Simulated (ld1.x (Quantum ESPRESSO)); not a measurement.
# Pseudopotential generation for Cu: RRKJ, PBEsol

Task: generate the file, and judge it by its errors in other configurations, its logarithmic derivatives, its ghosts and its cutoff.

Program: ld1.x (Quantum ESPRESSO) 7.5. Reference atom: PBEsol, scalar-relativistic, spherical and spin-unpolarised. All values are calculated.

### 1 The design

Typed settings, in words:

* element: copper (Cu, Z = 29)
* type: norm-conserving RRKJ (Kleinman–Bylander form)
* frozen core: [Ar]
* valence charge: 11
* reference configuration: 3d9 4s2 4p0
* partial waves: 4p (bound, empty): rc 2.04 bohr; 3d (bound): rc 1.16 bohr; 4s (bound): rc 1.56 bohr
* local potential: the s channel
* core correction: Bessel-smoothed model core inside 0.85 bohr

The outer shells as boxes (Hund's rule for the drawing; the calculation is spin-unpolarised):

```
[Ar] core
3d [↑↓][↑↓][↑↓][↑↓][↑ ]
4s [↑↓]
4p [  ][  ][  ]
```

An earlier all-electron run gives the scale for the radii.

All-electron outer shells of the reference configuration (PBEsol, scalar-relativistic, ld1.x):

```tsv
shell	level (eV)	outermost node (bohr)	outermost maximum (bohr)
3s	-119.70	0.29	0.61
3p	-77.17	0.26	0.62
3d	-9.55	–	0.60
4s	-5.83	0.88	2.16
4p	-1.13	0.96	3.10
```

### 2 Generating the potential

The input, Cu.in:

```
 &input
   title='Cu', zed=29., rel=1, dft='PBESOL', iswitch=3,
   config='[Ar] 3d9 4s2 4p0',
   nld=3, rlderiv=2.20, eminld=-3.0, emaxld=5.0, deld=0.02
 /
 &inputp
   pseudotype=2, tm=.false., rho0=0.02, lloc=0,
   nlcc=.true., new_core_ps=.true., rcore=0.85,
   file_pseudopw='Cu.UPF', file_wfcaegen='ae.wfc', file_wfcncgen='nc.wfc', file_beta='beta', file_chi='chi'
 /
3
4P  2  1   0.00   0.00  2.04  2.04  0.0
3D  3  2   9.00   0.00  1.16  1.16  0.0
4S  1  0   2.00   0.00  1.56  1.56  0.0
 &test
   configts(1)='3d9 4s2 4p0'
 /
```

Launch:

```bash
ld1.x < Cu.in > Cu.out
```

The output, Cu.out (without the banner and most projector matrices):

```text
     Program LD1 v.7.5
     --------------------------- All-electron run ----------------------------

     Cu
     scalar relativistic calculation

     atomic number is 29.00
     dft =PBESOL   lsd =0 sic =0 latt =0  beta=0.20 tr2=1.0E-14
     Exchange-correlation= PBESOL
                           (   1   4  10   8   0   0   0)
     mesh =1199 r(mesh) = 100.25372 a.u. xmin = -7.00 dx = 0.01250
     1 Ry =  13.60569312 eV, c = 137.03599908

     n l     nl                  e(Ry)          e(Ha)          e(eV)
     1 0     1S 1( 2.00)      -650.3303      -325.1652     -8848.1949
     2 0     2S 1( 2.00)       -78.4411       -39.2206     -1067.2459
     2 1     2P 1( 6.00)       -67.7778       -33.8889      -922.1643
     3 0     3S 1( 2.00)        -8.7979        -4.3989      -119.7012
     3 1     3P 1( 6.00)        -5.6717        -2.8358       -77.1668
     3 2     3D 1( 9.00)        -0.7016        -0.3508        -9.5458
     4 0     4S 1( 2.00)        -0.4286        -0.2143        -5.8314
     4 1     4P 1( 0.00)        -0.0834        -0.0417        -1.1347

     final scf error:  7.2E-15 reached in  32 iterations

     Etot =   -3306.836563 Ry,   -1653.418281 Ha,  -44991.803480 eV

     Ekin =    3355.723488 Ry,    1677.861744 Ha,   45656.943987 eV
     Encl =   -7955.520497 Ry,   -3977.760249 Ha, -108240.370520 eV
     Eh   =    1424.778840 Ry,     712.389420 Ha,   19385.103666 eV
     Exc  =    -131.818394 Ry,     -65.909197 Ha,   -1793.480614 eV

     normalization and overlap integrals

     s(1S/1S) =  1.000000  <r> =   0.0522  <r2> =    0.0037  r(max) =   0.0341
     s(2S/2S) =  1.000000  <r> =   0.2354  <r2> =    0.0654  r(max) =   0.1960
     s(2P/2P) =  1.000000  <r> =   0.2065  <r2> =    0.0523  r(max) =   0.1585
     s(3S/3S) =  1.000000  <r> =   0.7098  <r2> =    0.5825  r(max) =   0.6112
     s(3P/3P) =  1.000000  <r> =   0.7448  <r2> =    0.6559  r(max) =   0.6189
     s(3D/3D) =  1.000000  <r> =   0.9586  <r2> =    1.2501  r(max) =   0.5961
     s(4S/4S) =  1.000000  <r> =   2.7154  <r2> =    8.6447  r(max) =   2.1602
     s(4P/4P) =  1.000000  <r> =   4.3083  <r2> =   22.8730  r(max) =   3.1040

     ------------------------ End of All-electron run ------------------------

     --------------------- Generating NC pseudopotential ---------------------

      Generating local pot.: lloc=0, matching radius rcloc =   1.5600

      Computing core charge for nlcc:

       r > 0.86 : true rho core
      Core charge pseudized with two Bessel functions
      Integrated core pseudo-charge :  10.47

      Wfc   4P  rcut= 2.029  Estimated cut-off energy=       41.17 Ry
      This function has    0 nodes for 0 < r <    2.029

      Wfc   3D  rcut= 1.171  Estimated cut-off energy=      170.66 Ry
      This function has    0 nodes for 0 < r <    1.171

     ------------------- End of pseudopotential generation -------------------

     [... the all-electron block is printed once more ...]


     Computing logarithmic derivative in   2.20114
     Computing logarithmic derivative in   2.20114
     Computing the partial wave expansion
       no projector for channel:   0
     R is outside the sphere for l=    1 j= 0.00
     R is outside the sphere for l=    2 j= 0.00

     ---------------------- Testing the pseudopotential ----------------------

     Cu
     scalar relativistic calculation

     atomic number is 29.00   valence charge is 11.00
     dft =PBESOL   lsd =0 sic =0 latt =0  beta=0.20 tr2=1.0E-14
     mesh =1199 r(mesh) = 100.25372 xmin = -7.00 dx = 0.01250

     n l     nl             e AE (Ry)        e PS (Ry)    De AE-PS (Ry)
     3 2     3D   1( 9.00)       -0.70160       -0.70160        0.00000
     1 0     4S   1( 2.00)       -0.42860       -0.42859       -0.00000
     2 1     4P   1( 0.00)       -0.08340       -0.08340       -0.00000

     eps = 3.1E-15  iter = 12

     Etot =   -3306.836563 Ry,   -1653.418281 Ha,  -44991.803480 eV
     Etotps =  -121.857187 Ry,     -60.928593 Ha,   -1657.951489 eV

     Ekin =     138.579573 Ry,      69.289786 Ha,    1885.471141 eV
     Encl =    -160.938936 Ry,     -80.469468 Ha,   -2189.685779 eV
     Ehrt =      93.465465 Ry,      46.732732 Ha,    1271.662432 eV
     Ecxc =     -45.748178 Ry,     -22.874089 Ha,    -622.435664 eV
     (Ecc =     -23.513150 Ry,     -11.756575 Ha,    -319.912707 eV)
     Epseu=    -147.215111 Ry,     -73.607555 Ha,   -2002.963619 eV

     ---------------------- End of pseudopotential test ----------------------
```

Wall time 1.5 s (1 thread of Neoverse-V1, shared host). This counts the later configuration tests of the new file too.

Partial waves on a coarse radial grid (AE all-electron, PS pseudo):

```csv
r (bohr),4s AE,4s PS
0.102,0.1020,0.0287
0.204,0.1363,0.0565
0.306,-0.0503,0.0827
0.408,-0.2121,0.1066
0.510,-0.2763,0.1284
0.612,-0.2541,0.1486
0.714,-0.1768,0.1688
0.816,-0.0722,0.1915
0.918,0.0409,0.2196
1.020,0.1511,0.2559
1.122,0.2522,0.3025
1.224,0.3413,0.3590
1.326,0.4176,0.4211
1.428,0.4810,0.4812
1.530,0.5326,0.5326
1.632,0.5733,0.5733
1.734,0.6044,0.6044
1.836,0.6270,0.6270
1.938,0.6421,0.6421
2.040,0.6508,0.6508
2.142,0.6541,0.6541
2.244,0.6527,0.6527
2.346,0.6473,0.6473
2.448,0.6386,0.6386
2.550,0.6271,0.6271
2.652,0.6134,0.6134
```

### 3 Configuration tests

The input, Cu.test.in:

```
 &input
   title='Cu', zed=29., rel=1, dft='PBESOL', iswitch=2,
   config='[Ar] 3d9 4s2 4p0'
 /
 &test
   file_pseudo='Cu.UPF', nconf=8,
   configts(1)='3d9 4s2 4p0',
   configts(2)='3d10 4s1 4p0',
   configts(3)='3d10 4s0 4p0',
   configts(4)='3d9 4s0 4p0',
   configts(5)='3d10 4s0 4p1',
   configts(6)='3d9 4s1 4p0',
   configts(7)='3d9 4s1 4p1',
   configts(8)='3d10 4s0.5 4p0'
 /
```

Launch:

```bash
ld1.x < Cu.test.in > Cu.test.out
```

Cu.test.out, the pseudopotential blocks, each with the warnings that came before it:

```text
     ---------------------- Testing the pseudopotential ----------------------

     Cu
     scalar relativistic calculation

     atomic number is 29.00   valence charge is 11.00
     dft =PBESOL   lsd =0 sic =0 latt =0  beta=0.20 tr2=1.0E-14
     mesh =1199 r(mesh) = 100.25372 xmin = -7.00 dx = 0.01250

     n l     nl             e AE (Ry)        e PS (Ry)    De AE-PS (Ry)
     3 2     3D   1( 9.00)       -0.70160       -0.70160        0.00000
     1 0     4S   1( 2.00)       -0.42860       -0.42859       -0.00000
     2 1     4P   1( 0.00)       -0.08340       -0.08340       -0.00000

     eps = 7.4E-15  iter = 18

     Etot =   -3306.836563 Ry,   -1653.418281 Ha,  -44991.803480 eV
     Etotps =  -121.857186 Ry,     -60.928593 Ha,   -1657.951476 eV

     Ekin =     138.579575 Ry,      69.289787 Ha,    1885.471166 eV
     Encl =    -160.938936 Ry,     -80.469468 Ha,   -2189.685775 eV
     Ehrt =      93.465465 Ry,      46.732732 Ha,    1271.662430 eV
     Ecxc =     -45.748178 Ry,     -22.874089 Ha,    -622.435665 eV
     (Ecc =     -23.513150 Ry,     -11.756575 Ha,    -319.912707 eV)
     Epseu=    -147.215112 Ry,     -73.607556 Ha,   -2002.963632 eV

     ---------------------- End of pseudopotential test ----------------------

     ---------------------- Testing the pseudopotential ----------------------

     Cu
     scalar relativistic calculation

     atomic number is 29.00   valence charge is 11.00
     dft =PBESOL   lsd =0 sic =0 latt =0  beta=0.20 tr2=1.0E-14
     mesh =1199 r(mesh) = 100.25372 xmin = -7.00 dx = 0.01250

     n l     nl             e AE (Ry)        e PS (Ry)    De AE-PS (Ry)
     3 2     3D   1(10.00)       -0.37181       -0.34966       -0.02215  !
     1 0     4S   1( 1.00)       -0.33866       -0.34618        0.00753  !
     2 1     4P   1( 0.00)       -0.04672       -0.05017        0.00345

     eps = 7.0E-15  iter = 23

     Etot =   -3306.982469 Ry,   -1653.491235 Ha,  -44993.788637 eV
     Etotps =  -121.985600 Ry,     -60.992800 Ha,   -1659.698644 eV
     dEtot_ae =      -0.145906 Ry
     dEtot_ps =      -0.128414 Ry,   Delta E=      -0.017492 Ry

     Ekin =     143.431357 Ry,      71.715678 Ha,    1951.483025 eV
     Encl =    -163.358801 Ry,     -81.679400 Ha,   -2222.609712 eV
     Ehrt =      96.998363 Ry,      48.499181 Ha,    1319.729956 eV
     Ecxc =     -46.389713 Ry,     -23.194856 Ha,    -631.164196 eV
     (Ecc =     -23.513150 Ry,     -11.756575 Ha,    -319.912707 eV)
     Epseu=    -152.666806 Ry,     -76.333403 Ha,   -2077.137716 eV

     ---------------------- End of pseudopotential test ----------------------

     ---------------------- Testing the pseudopotential ----------------------

     Cu
     scalar relativistic calculation

     atomic number is 29.00   valence charge is 11.00
     dft =PBESOL   lsd =0 sic =0 latt =0  beta=0.20 tr2=1.0E-14
     mesh =1199 r(mesh) = 100.25372 xmin = -7.00 dx = 0.01250

     n l     nl             e AE (Ry)        e PS (Ry)    De AE-PS (Ry)
     3 2     3D   1(10.00)       -1.00265       -0.97048       -0.03218  !
     1 0     4S   1( 0.00)       -0.86543       -0.87633        0.01090  !
     2 1     4P   1( 0.00)       -0.46986       -0.47983        0.00997  !

     eps = 3.9E-15  iter = 14

     Etot =   -3306.386894 Ry,   -1653.193447 Ha,  -44985.685430 eV
     Etotps =  -121.380684 Ry,     -60.690342 Ha,   -1651.468343 eV
     dEtot_ae =       0.449668 Ry
     dEtot_ps =       0.476502 Ry,   Delta E=      -0.026833 Ry

     Ekin =     145.017306 Ry,      72.508653 Ha,    1973.060958 eV
     Encl =    -155.930070 Ry,     -77.965035 Ha,   -2121.536676 eV
     Ehrt =      90.414932 Ry,      45.207466 Ha,    1230.157818 eV
     Ecxc =     -46.151067 Ry,     -23.075534 Ha,    -627.917257 eV
     (Ecc =     -23.513150 Ry,     -11.756575 Ha,    -319.912707 eV)
     Epseu=    -154.731785 Ry,     -77.365893 Ha,   -2105.233187 eV

     ---------------------- End of pseudopotential test ----------------------

     Warning: n=3, l=2 expected 0 nodes, found 1
     ---------------------- Testing the pseudopotential ----------------------

     Cu
     scalar relativistic calculation

     atomic number is 29.00   valence charge is 11.00
     dft =PBESOL   lsd =0 sic =0 latt =0  beta=0.20 tr2=1.0E-14
     mesh =1199 r(mesh) = 100.25372 xmin = -7.00 dx = 0.01250

     n l     nl             e AE (Ry)        e PS (Ry)    De AE-PS (Ry)
     3 2     3D   1( 9.00)       -2.17590       -2.16949       -0.00641  !
     1 0     4S   1( 0.00)       -1.62772       -1.63184        0.00411
     2 1     4P   1( 0.00)       -1.11166       -1.11497        0.00331

     eps = 6.8E-15  iter = 19

     Etot =   -3304.820424 Ry,   -1652.410212 Ha,  -44964.372515 eV
     Etotps =  -119.838328 Ry,     -59.919164 Ha,   -1630.483511 eV
     dEtot_ae =       2.016139 Ry
     dEtot_ps =       2.018858 Ry,   Delta E=      -0.002719 Ry

     Ekin =     140.848745 Ry,      70.424373 Ha,    1916.344802 eV
     Encl =    -144.080755 Ry,     -72.040378 Ha,   -1960.318544 eV
     Ehrt =      78.813102 Ry,      39.406551 Ha,    1072.306886 eV
     Ecxc =     -44.998053 Ry,     -22.499026 Ha,    -612.229698 eV
     (Ecc =     -23.513150 Ry,     -11.756575 Ha,    -319.912707 eV)
     Epseu=    -150.421367 Ry,     -75.210683 Ha,   -2046.586956 eV

     ---------------------- End of pseudopotential test ----------------------

     ---------------------- Testing the pseudopotential ----------------------

     Cu
     scalar relativistic calculation

     atomic number is 29.00   valence charge is 11.00
     dft =PBESOL   lsd =0 sic =0 latt =0  beta=0.20 tr2=1.0E-14
     mesh =1199 r(mesh) = 100.25372 xmin = -7.00 dx = 0.01250

     n l     nl             e AE (Ry)        e PS (Ry)    De AE-PS (Ry)
     3 2     3D   1(10.00)       -0.52760       -0.49650       -0.03110  !
     1 0     4S   1( 0.00)       -0.44536       -0.45055        0.00519  !
     2 1     4P   1( 1.00)       -0.12525       -0.12744        0.00219

     eps = 8.2E-15  iter = 18

     Etot =   -3306.675972 Ry,   -1653.337986 Ha,  -44989.618536 eV
     Etotps =  -121.675522 Ry,     -60.837761 Ha,   -1655.479806 eV
     dEtot_ae =       0.160590 Ry
     dEtot_ps =       0.181664 Ry,   Delta E=      -0.021074 Ry

     Ekin =     144.572524 Ry,      72.286262 Ha,    1967.009399 eV
     Encl =    -161.426241 Ry,     -80.713121 Ha,   -2196.315898 eV
     Ehrt =      95.393278 Ry,      47.696639 Ha,    1297.891668 eV
     Ecxc =     -46.315720 Ry,     -23.157860 Ha,    -630.157470 eV
     (Ecc =     -23.513150 Ry,     -11.756575 Ha,    -319.912707 eV)
     Epseu=    -153.899363 Ry,     -76.949682 Ha,   -2093.907505 eV

     ---------------------- End of pseudopotential test ----------------------

     ---------------------- Testing the pseudopotential ----------------------

     Cu
     scalar relativistic calculation

     atomic number is 29.00   valence charge is 11.00
     dft =PBESOL   lsd =0 sic =0 latt =0  beta=0.20 tr2=1.0E-14
     mesh =1199 r(mesh) = 100.25372 xmin = -7.00 dx = 0.01250

     n l     nl             e AE (Ry)        e PS (Ry)    De AE-PS (Ry)
     3 2     3D   1( 9.00)       -1.38821       -1.38396       -0.00426
     1 0     4S   1( 1.00)       -0.99845       -0.99933        0.00088
     2 1     4P   1( 0.00)       -0.56024       -0.56096        0.00072

     eps = 2.9E-15  iter = 13

     Etot =   -3306.129453 Ry,   -1653.064727 Ha,  -44982.182763 eV
     Etotps =  -121.149674 Ry,     -60.574837 Ha,   -1648.325280 eV
     dEtot_ae =       0.707110 Ry
     dEtot_ps =       0.707512 Ry,   Delta E=      -0.000403 Ry

     Ekin =     139.520398 Ry,      69.760199 Ha,    1898.271717 eV
     Encl =    -153.110651 Ry,     -76.555325 Ha,   -2083.176531 eV
     Ehrt =      86.334342 Ry,      43.167171 Ha,    1174.638557 eV
     Ecxc =     -45.376509 Ry,     -22.688254 Ha,    -617.378851 eV
     (Ecc =     -23.513150 Ry,     -11.756575 Ha,    -319.912707 eV)
     Epseu=    -148.517253 Ry,     -74.258627 Ha,   -2020.680171 eV

     ---------------------- End of pseudopotential test ----------------------

     ---------------------- Testing the pseudopotential ----------------------

     Cu
     scalar relativistic calculation

     atomic number is 29.00   valence charge is 11.00
     dft =PBESOL   lsd =0 sic =0 latt =0  beta=0.20 tr2=1.0E-14
     mesh =1199 r(mesh) = 100.25372 xmin = -7.00 dx = 0.01250

     n l     nl             e AE (Ry)        e PS (Ry)    De AE-PS (Ry)
     3 2     3D   1( 9.00)       -0.85280       -0.85261       -0.00020
     1 0     4S   1( 1.00)       -0.52567       -0.52583        0.00016
     2 1     4P   1( 1.00)       -0.15459       -0.15461        0.00002

     eps = 8.0E-15  iter = 19

     Etot =   -3306.478046 Ry,   -1653.239023 Ha,  -44986.925617 eV
     Etotps =  -121.498574 Ry,     -60.749287 Ha,   -1653.072312 eV
     dEtot_ae =       0.358516 Ry
     dEtot_ps =       0.358612 Ry,   Delta E=      -0.000096 Ry

     Ekin =     139.454101 Ry,      69.727050 Ha,    1897.369701 eV
     Encl =    -159.125664 Ry,     -79.562832 Ha,   -2165.014947 eV
     Ehrt =      91.878435 Ry,      45.939217 Ha,    1250.069791 eV
     Ecxc =     -45.633496 Ry,     -22.816748 Ha,    -620.875348 eV
     (Ecc =     -23.513150 Ry,     -11.756575 Ha,    -319.912707 eV)
     Epseu=    -148.071950 Ry,     -74.035975 Ha,   -2014.621509 eV

     ---------------------- End of pseudopotential test ----------------------

     ---------------------- Testing the pseudopotential ----------------------

     Cu
     scalar relativistic calculation

     atomic number is 29.00   valence charge is 11.00
     dft =PBESOL   lsd =0 sic =0 latt =0  beta=0.20 tr2=1.0E-14
     mesh =1199 r(mesh) = 100.25372 xmin = -7.00 dx = 0.01250

     n l     nl             e AE (Ry)        e PS (Ry)    De AE-PS (Ry)
     3 2     3D   1(10.00)       -0.67206       -0.64542       -0.02664  !
     1 0     4S   1( 0.50)       -0.59247       -0.60177        0.00930  !
     2 1     4P   1( 0.00)       -0.24447       -0.25115        0.00668  !

     eps = 9.7E-15  iter = 16

     Etot =   -3306.750637 Ry,   -1653.375319 Ha,  -44990.634404 eV
     Etotps =  -121.749526 Ry,     -60.874763 Ha,   -1656.486687 eV
     dEtot_ae =       0.085926 Ry
     dEtot_ps =       0.107660 Ry,   Delta E=      -0.021734 Ry

     Ekin =     144.156963 Ry,      72.078482 Ha,    1961.355402 eV
     Encl =    -159.830686 Ry,     -79.915343 Ha,   -2174.607261 eV
     Ehrt =      93.792378 Ry,      46.896189 Ha,    1276.110319 eV
     Ecxc =     -46.270298 Ry,     -23.135149 Ha,    -629.539469 eV
     (Ecc =     -23.513150 Ry,     -11.756575 Ha,    -319.912707 eV)
     Epseu=    -153.597884 Ry,     -76.798942 Ha,   -2089.805677 eV

     ---------------------- End of pseudopotential test ----------------------
```

The tests as a table, with energies relative to 3d9 4s2 4p0. A star marks tests that logged a warning.

| valence configuration | charge | ΔE all-electron (eV) | error AE − PS (meV) |
| --- | --- | --- | --- |
| 3d10 4s1 4p0 | 0 | -1.985 | -238 |
| 3d10 4s0 4p0 | +1 | 6.118 | -365 |
| 3d9 4s0 4p0 * | +2 | 27.431 | -37 |
| 3d10 4s0 4p1 | 0 | 2.185 | -287 |
| 3d9 4s1 4p0 | +1 | 9.621 | -5.5 |
| 3d9 4s1 4p1 | 0 | 4.878 | -1.3 |
| 3d10 4s0.5 4p0 | +0.5 | 1.169 | -296 |

### 4 Logarithmic derivatives

Taken from the files of the generation run. The phase is arctan(r·u′/u) with u = r·R, unwrapped, with energies in Ry. A pole is an energy at which the radial function vanishes at the test radius. The pseudo phase is shifted by a multiple of π to meet the all-electron one at the reference energy. Levels narrower than the energy grid can be missing from the poles. The last column is the largest difference on the grid between −1 and +1 Ry.

```tsv
channel	radius (bohr)	reference (Ry)	poles AE	poles PS	window around the reference with phases within 0.05 rad (Ry)	largest difference near zero (rad)
s	2.20	-0.43	2.47	2.14	below 2.7	0.013
p	2.20	-0.08	3.77	3.95	the whole range	0.002
d	2.20	-0.70	-0.53	-0.52	below 0.8	0.055
```

Phases (rad) along the scan:

```csv
E (Ry),d AE,d PS,s AE,s PS
-3.00,1.318,1.321,1.242,1.239
-2.52,1.295,1.299,1.195,1.192
-2.04,1.261,1.266,1.124,1.121
-1.56,1.200,1.207,1.006,1.002
-1.08,0.998,1.013,0.776,0.773
-0.60,-1.460,-1.457,0.254,0.253
-0.12,-1.795,-1.780,-0.580,-0.582
0.36,-1.905,-1.875,-1.084,-1.092
0.84,-2.014,-1.958,-1.308,-1.321
1.32,-2.175,-2.063,-1.426,-1.444
1.80,-2.479,-2.221,-1.500,-1.525
2.28,-3.097,-2.500,-1.553,-1.589
2.76,-3.826,-3.003,-1.595,-1.649
3.24,-4.223,-3.630,-1.631,-1.718
3.72,-4.417,-4.054,-1.665,-1.827
4.20,-4.526,-4.282,-1.700,-2.102
4.68,-4.597,-4.413,-1.738,-3.418
```

### 5 Cutoff and ghost test in a Bessel basis

A separate test, outside the generator: the pseudo-atom's Hamiltonian at the reference potential is diagonalised in spherical Bessel functions j_l(qr) that vanish at 20 bohr, with q² up to the cutoff.

All-electron valence levels (Ry): 4p -0.0834, 3d -0.7016, 4s -0.4286. The lowest levels of each channel (Ry) by cutoff; the last column sums, over occupied levels, occupation times the distance from the level at 400 Ry. A positive value at high cutoff is not a bound level.

```csv
cutoff (Ry),p #1,d #1,s #1,f #1,Σ f·Δε (mRy)
8,-0.0815,0.0657,-0.4082,0.1142,6947.2
15,-0.0833,0.0657,-0.4109,0.1142,6941.8
25,-0.0834,0.0657,-0.4233,0.1142,6916.9
35,-0.0834,0.0657,-0.4269,0.1142,6909.2
50,-0.0834,0.0652,-0.4276,0.1142,6903.2
70,-0.0834,-0.1976,-0.4284,0.1142,4536.7
100,-0.0834,-0.6607,-0.4285,0.1142,368.9
120,-0.0834,-0.6984,-0.4285,0.1142,28.9
140,-0.0834,-0.7010,-0.4286,0.1142,5.9
180,-0.0834,-0.7015,-0.4286,0.1142,1.4
200,-0.0834,-0.7016,-0.4286,0.1142,0.5
260,-0.0834,-0.7016,-0.4286,0.1142,0.1
400,-0.0834,-0.7016,-0.4286,0.1142,0.0
```

The sum stays within 10 mRy from 140 Ry and within 1 mRy from 200 Ry. The sum leaves out empty levels, which can need more. Ghost test: no level below the all-electron spectrum of its channel (p, d, s, f tested).

### 6 Summary of results

| quantity | value |
| --- | --- |
| cutoffs for 10 and 1 mRy, occupied levels | 140 Ry and 200 Ry |
| bound ghosts | none found |
| largest test error (AE − PS) | -365 meV, for 3d10 4s0 4p0 |
| largest phase difference near zero energy, channels read | 0.055 rad |

The worst unpolarised test, 3d10 4s0 4p0, is off by 365 meV on 6.1 eV; by total energies transferability rates as poor. The potential is very hard: the looser tolerance needs 140 Ry. The slowest occupied level is 3d: taken alone it needs 140 Ry to come within 1 mRy, against 55 Ry for 4s. It is free of bound ghosts as far as tested. Near zero energy the largest phase difference among the channels read is 0.06 rad, in the d channel. These are tests on the free atom; a crystal test is still owed.
